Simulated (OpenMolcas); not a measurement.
# GeH2Cl2 (dichlorogermane), step by step, part 2 of 3

OpenMolcas 26.06. Earlier steps stand in the parts before.

### 5 The energy along one coordinate at SC-NEVPT2(2,2)/ANO-RCC-VDZP (DKH2, RICD fitting, pt2 variant SC-NEVPT2) (run 4)

File step4.inp:

```
>>> EXPORT MOLCAS_PRINT=2
>>> COPY $CurrDir/step2.RasOrb $Project.RasOrb
>>> ForEach K in (1, 2, 3, 4, 5, 6, 7, 8, 9)

&GATEWAY
  Coord
  $CurrDir/point$K.xyz
  Basis
  ANO-RCC-VDZP
  Group
  NoSym
  RICD

&SEWARD

&RASSCF
  FileOrb
  $Project.RasOrb
  Spin
  1
  Nactel
  2 0 0
  Inactive
  33
  Ras2
  2
  OrbListing
  Nothing

&CASPT2
  SC-NEVPT2
  Frozen
  19
>>> EndDo
```

Launch:

```console
export MOLCAS_MEM=1860
pymolcas step4.inp > step4.log
```

What it wrote:

```text
--- Start Module: gateway ---

                                              &GATEWAY

                       available to each process: 1.9 GB of memory, 1 thread

++    Symmetry information:
      ---------------------

                    Character Table for C1

                             E
                    a        1  x, y, xy, Rz, z, xz, Ry, yz, Rx, I
--

++    Basis set information:
      ----------------------

      Basis set label: CL.ANO-RCC...4S3P1D.

      Electronic valence basis set:
      ------------------
      Associated Effective Charge  17.000000 au
      Associated Actual Charge     17.000000 au
      Nuclear Model: Point charge

      Shell  nPrim  nBasis  Cartesian Spherical Contaminant
         s      17       4        X
         p      12       3        X
         d       5       1                 X

      Basis set label: GE.ANO-RCC...5S4P2D.

      Electronic valence basis set:
      ------------------
      Associated Effective Charge  32.000000 au
      Associated Actual Charge     32.000000 au
      Nuclear Model: Point charge

      Shell  nPrim  nBasis  Cartesian Spherical Contaminant
         s      20       5        X
         p      17       4        X
         d      11       2                 X

      Basis set label: CL.ANO-RCC...4S3P1D.

      Electronic valence basis set:
      ------------------
      Associated Effective Charge  17.000000 au
      Associated Actual Charge     17.000000 au
      Nuclear Model: Point charge

      Shell  nPrim  nBasis  Cartesian Spherical Contaminant
         s      17       4        X
         p      12       3        X
         d       5       1                 X

      Basis set label: H.ANO-RCC...2S1P.

      Electronic valence basis set:
      ------------------
      Associated Effective Charge   1.000000 au
      Associated Actual Charge      1.000000 au
      Nuclear Model: Point charge

      Shell  nPrim  nBasis  Cartesian Spherical Contaminant
         s       8       2        X
         p       4       1        X
--

++    Molecular structure info:
      -------------------------

                    ************************************************
                    **** Cartesian Coordinates / bohr, angstrom ****
                    ************************************************

     Center  Label                x              y              z                     x              y              z
        1      CL1             -3.008331      -0.253117       1.632814             -1.591940      -0.133944       0.864048
        2      GE2              0.051778       0.151745      -0.295553              0.027400       0.080300      -0.156400
        3      CL3              2.984633      -1.946796       1.532568              1.579400      -1.030200       0.811000
        4      H4              -0.375867      -0.992106      -2.912824             -0.198900      -0.525000      -1.541400
        5      H5               0.781591       2.945894      -0.249255              0.413600       1.558900      -0.131900

                    ***************************************
                    *    InterNuclear Distances / bohr    *
                    ***************************************

               1 CL1           2 GE2           3 CL3           4 H4            5 H5
    1 CL1      0.000000
    2 GE2      3.639613        0.000000
    3 CL3      6.228500        4.043209        0.000000
    4 H4       5.304601        2.888145        5.653839        0.000000
    5 H5       5.304655        2.888259        5.653911        4.893072        0.000000

                    *******************************************
                    *    InterNuclear Distances / angstrom    *
                    *******************************************

               1 CL1           2 GE2           3 CL3           4 H4            5 H5
    1 CL1      0.000000
    2 GE2      1.926000        0.000000
    3 CL3      3.295980        2.139574        0.000000
    4 H4       2.807074        1.528341        2.991883        0.000000
    5 H5       2.807102        1.528401        2.991921        2.589302        0.000000

                    **************************************
                    *    Valence Bond Angles / degree    *
                    **************************************
                          Atom centers                 Phi
                      4 H4       2 GE2      5 H5       115.79
--

            Nuclear Potential Energy            365.19921597 au

--- Stop Module: gateway /rc=_RC_ALL_IS_WELL_ ---
--- Module gateway spent 2 seconds ---

--- Start Module: seward ---

                                              &SEWARD

                       available to each process: 1.9 GB of memory, 1 thread

[... 122 lines left out ...]
                                         RASSCF iterations: Energy and convergence statistics
[... 23 lines left out ...]
      conf/sym  11     Coeff  Weight
[... 24 lines left out ...]
      Final state energy(ies):
[... 104 lines left out ...]
      Spin density orbitals for root   1 are written to the SPDORB.1 file
[... 93 lines left out ...]
      Reference energy:       -3020.1014425383
[... 16 lines left out ...]
      Total energy:           -3020.6466559470
[... 282 lines left out ...]
      Convergence after 16 iterations
[... 16 lines left out ...]
      Natural orbitals and occupation numbers for root  1
[... 23 lines left out ...]
::    RASSCF root number  1 Total energy:  -3020.12608716
[... 113 lines left out ...]
 ###    WARNING: User changed nr of frozen orbitals.                         ###
[... 84 lines left out ...]
      Total energy:           -3020.6699605743
[... 15 lines left out ...]
      Reference weight:           0.84780
[... 288 lines left out ...]
      Note: transformation to natural orbitals
[... 12 lines left out ...]
      *                                                    Final results                                                     *
[... 20 lines left out ...]
      Von Neumann Entropy (Root   1) =  0.11325
[... 158 lines left out ...]
      Imaginary shift                            0.00
[... 40 lines left out ...]
      Reference weight:           0.84572
[... 27 lines left out ...]
::    SC-NEVPT2 Root  1     Total energy:  -3020.66292537
[... 277 lines left out ...]
      printout of CI-coefficients larger than  0.05 for root  1
[... 12 lines left out ...]
++    Final optimization conditions:
[... 46 lines left out ...]
      Dipole Moment (debye):
[... 147 lines left out ...]
 Compute H0 matrices for state    1
[... 29 lines left out ...]
  FINAL SC-NEVPT2 RESULT:
[... 207 lines left out ...]
      Nuclear repulsion energy =  296.08653032
[... 91 lines left out ...]
      energy=   -3020.052041
[... 15 lines left out ...]
      RASSCF energy for state  1                  -3020.05204079
[... 113 lines left out ...]
      Natural orbitals for root   1 are written to the RASORB.1 file
[... 92 lines left out ...]
  FINAL PC-NEVPT2 RESULT:
[... 15 lines left out ...]
      Reference energy:       -3020.0520407924
[... 274 lines left out ...]
                                         RASSCF iterations: Energy and convergence statistics
[... 23 lines left out ...]
      conf/sym  11     Coeff  Weight
[... 24 lines left out ...]
      Final state energy(ies):
[... 104 lines left out ...]
      Spin density orbitals for root   1 are written to the SPDORB.1 file
[... 93 lines left out ...]
      Reference energy:       -3020.0212153220
[... 16 lines left out ...]
      Total energy:           -3020.5502660161
[... 282 lines left out ...]
      Convergence after 21 iterations
[... 16 lines left out ...]
      Natural orbitals and occupation numbers for root  1
[... 23 lines left out ...]
::    RASSCF root number  1 Total energy:  -3020.00954298
[... 113 lines left out ...]
 ###    WARNING: User changed nr of frozen orbitals.                         ###
[... 84 lines left out ...]
      Total energy:           -3020.5327241816
[... 15 lines left out ...]
      Reference weight:           0.85174
[... 288 lines left out ...]
      Note: transformation to natural orbitals
[... 12 lines left out ...]
      *                                                    Final results                                                     *
[... 20 lines left out ...]
      Von Neumann Entropy (Root   1) =  0.99850
[... 157 lines left out ...]
      Imaginary shift                            0.00
[... 40 lines left out ...]
      Reference weight:           0.85251
[... 27 lines left out ...]
::    SC-NEVPT2 Root  1     Total energy:  -3020.52893477
[... 277 lines left out ...]
      printout of CI-coefficients larger than  0.05 for root  1
[... 12 lines left out ...]
++    Final optimization conditions:
[... 46 lines left out ...]
      Dipole Moment (debye):
[... 26 lines left out ...]
      Total       -0.0000   0.4371  -0.3309  -0.0531  -0.0531
--

      Natural Bond Order analysis for root number:  1

++    Natural Bond Order analysis
      ---------------------------
      Based on LoProp computed density
      -------------------------------------------------------------------------------------
      Atom A       Atom B       Bond Order
      -------------------------------------------------------------------------------------
      NBO located      1.000 non-bonded electrons on atom CL1
      NBO located      1.000 non-bonded electrons on atom CL1
      NBO located      1.000 non-bonded electrons on atom CL1
      NBO located      1.000 non-bonded electrons on atom CL1
      NBO located      1.000 non-bonded electrons on atom CL1
      NBO located      1.000 non-bonded electrons on atom CL1
      NBO located      1.004 non-bonded electrons on atom GE2
      NBO located      1.002 non-bonded electrons on atom GE2
      NBO located      0.998 non-bonded electrons on atom GE2
      NBO located      0.998 non-bonded electrons on atom GE2
      NBO located      0.998 non-bonded electrons on atom GE2
      NBO located      0.999 non-bonded electrons on atom GE2
      NBO located      0.999 non-bonded electrons on atom GE2
      NBO located      1.000 non-bonded electrons on atom GE2
      NBO located      1.000 non-bonded electrons on atom GE2
      NBO located      1.000 non-bonded electrons on atom GE2
      NBO located      1.000 non-bonded electrons on atom GE2
      NBO located      1.000 non-bonded electrons on atom GE2
      NBO located      1.000 non-bonded electrons on atom GE2
      NBO located      1.000 non-bonded electrons on atom GE2
      NBO located      1.010 non-bonded electrons on atom CL3
      NBO located      1.000 non-bonded electrons on atom CL3
      NBO located      1.000 non-bonded electrons on atom CL3
      NBO located      1.000 non-bonded electrons on atom CL3
      NBO located      1.000 non-bonded electrons on atom CL3
      NBO located      1.000 non-bonded electrons on atom CL3
      The remaining    8.659 electrons are to be considered as diffuse
--

--

      Average orbitals are written to the RASORB file
      Natural orbitals for root   1 are written to the RASORB.1 file
      Spin density orbitals for root   1 are written to the SPDORB.1 file

--- Stop Module: rasscf /rc=_RC_ALL_IS_WELL_ ---
--- Module rasscf spent 3 seconds ---

--- Start Module: caspt2 ---

                                              &CASPT2

                       available to each process: 1.9 GB of memory, 1 thread

 ###############################################################################
 ###    WARNING: User changed nr of frozen orbitals.                         ###
 ###############################################################################

++    Wave function specifications:
      -----------------------------

      Number of closed shell electrons          28
      Number of electrons in active shells       2
      Max number of holes in RAS1 space          0
      Max number of electrons in RAS3 space      0
      Number of inactive orbitals               14
      Number of active orbitals                  2
      Number of secondary orbitals              38
      Spin quantum number                      0.0
      State symmetry                             1
      Number of CSFs                             3
      Number of CASSCF root(s) available         1
      NEVPT2 state passed to geometry opt.       1
      A file JOBMIX will be created
      This is a CASSCF or RASSCF reference function
--

++    Orbital specifications:
      -----------------------

      Symmetry species                           1
                                                 a
      Frozen orbitals                           19
      Inactive orbitals                         14
      Active orbitals                            2
      Secondary orbitals                        38
      Deleted orbitals                           0
      Number of basis functions                 73
--

++    NEVPT2 specifications:
      ----------------------

      Type of calculation                        SS-NEVPT2
      Internal contraction for energies          partially and strongly contracted
                                                 (PC-NEVPT2 and SC-NEVPT2)
      Denominator threshold for SC-NEVPT2        1.00E-09
      Fock operator                              state-specific
      0th-order Hamiltonian                      DYALL
      IPEA shift                                 0.00
      Real shift                                 0.00
      Imaginary shift                            0.00
      The input orbitals will be transformed to quasi-canonical
--

--------------------------------------------------------------------------------
 Estimated memory requirements:
  POLY3 :                   250070
  RHS:                      417274
  SIGMA :                   405610
  PRPCTL:                        0
 Available workspace:    232488648

++ NEVPT2 computation for group   1

********************************************************************************
 Multi-State initialization phase begins for group   1
--------------------------------------------------------------------------------
********************************************************************************
 Compute H0 matrices for state    1
--------------------------------------------------------------------------------
--------------------------------------------------------------------------------
 H0 matrices have been computed.

********************************************************************************
  NEVPT2 EQUATION SOLUTION
--------------------------------------------------------------------------------

  Total nr of NEVPT2 parameters:
   Before reduction:      205110
   After  reduction:      200184

 Variance of |WF0>:       2.2998744909
-----------------------------------------------------------------------------------------------------------------------------

  FINAL PC-NEVPT2 RESULT:

      Reference energy:       -3020.0074157837
      E2 (Non-variational):      -0.5210795705
      E2 (Variational):          -0.5210795705
      Total energy:           -3020.5284953542
      Residual norm:              0.0000000000
      Reference weight:           0.85257

      Contributions to the PC-NEVPT2 correlation energy
      Active & Virtual Only:         -0.0000016985
      One Inactive Excited:          -0.0570796340
      Two Inactive Excited:          -0.4639982380

  FINAL SC-NEVPT2 RESULT:

      Reference energy:       -3020.0074157837
      E2 (Non-variational):      -0.5210795000
      E2 (Variational):          -0.5210795000
      Total energy:           -3020.5284952837
      Residual norm:              0.0000000000
      Reference weight:           0.85257

      Contributions to the SC-NEVPT2 correlation energy
      Active & Virtual only:         -0.0000017134
      One Inactive Excited:          -0.0570795503
      Two Inactive Excited:          -0.4639982363

   (Skip denominator check etc. with SC-NEVPT2 wavefunction)

   (Skipping property calculation,
    use PROP keyword to activate)
--

  Total SC-NEVPT2 energies:
::    SC-NEVPT2 Root  1     Total energy:  -3020.52849528

  A NEW JOBIPH FILE NAMED 'JOBMIX' IS PREPARED.
********************************************************************************
--- Stop Module: caspt2 /rc=_RC_ALL_IS_WELL_ ---

>>> END FOREACH

.##################.
.# Happy landing! #.
.##################.

    Timing: Wall=80.81 User=72.02 System=8.63
```

Wall time 81 s (1 thread of Arm Neoverse V1, shared host); peak memory 0.25 GiB.

The scan, from its lowest point:

| Ge2–Cl1 (Å) | energy (kJ/mol) |
| --- | --- |
| 1.926 | 61.0 |
| 2.140 | 0.0 |
| 2.354 | 18.2 |
| 2.674 | 98.7 |
| 3.102 | 212.3 |
| 3.637 | 314.0 |
| 4.279 | 360.2 |
| 5.135 | 370.0 |
| 6.419 | 371.2 |

(Part 2 of 3 ends here.)
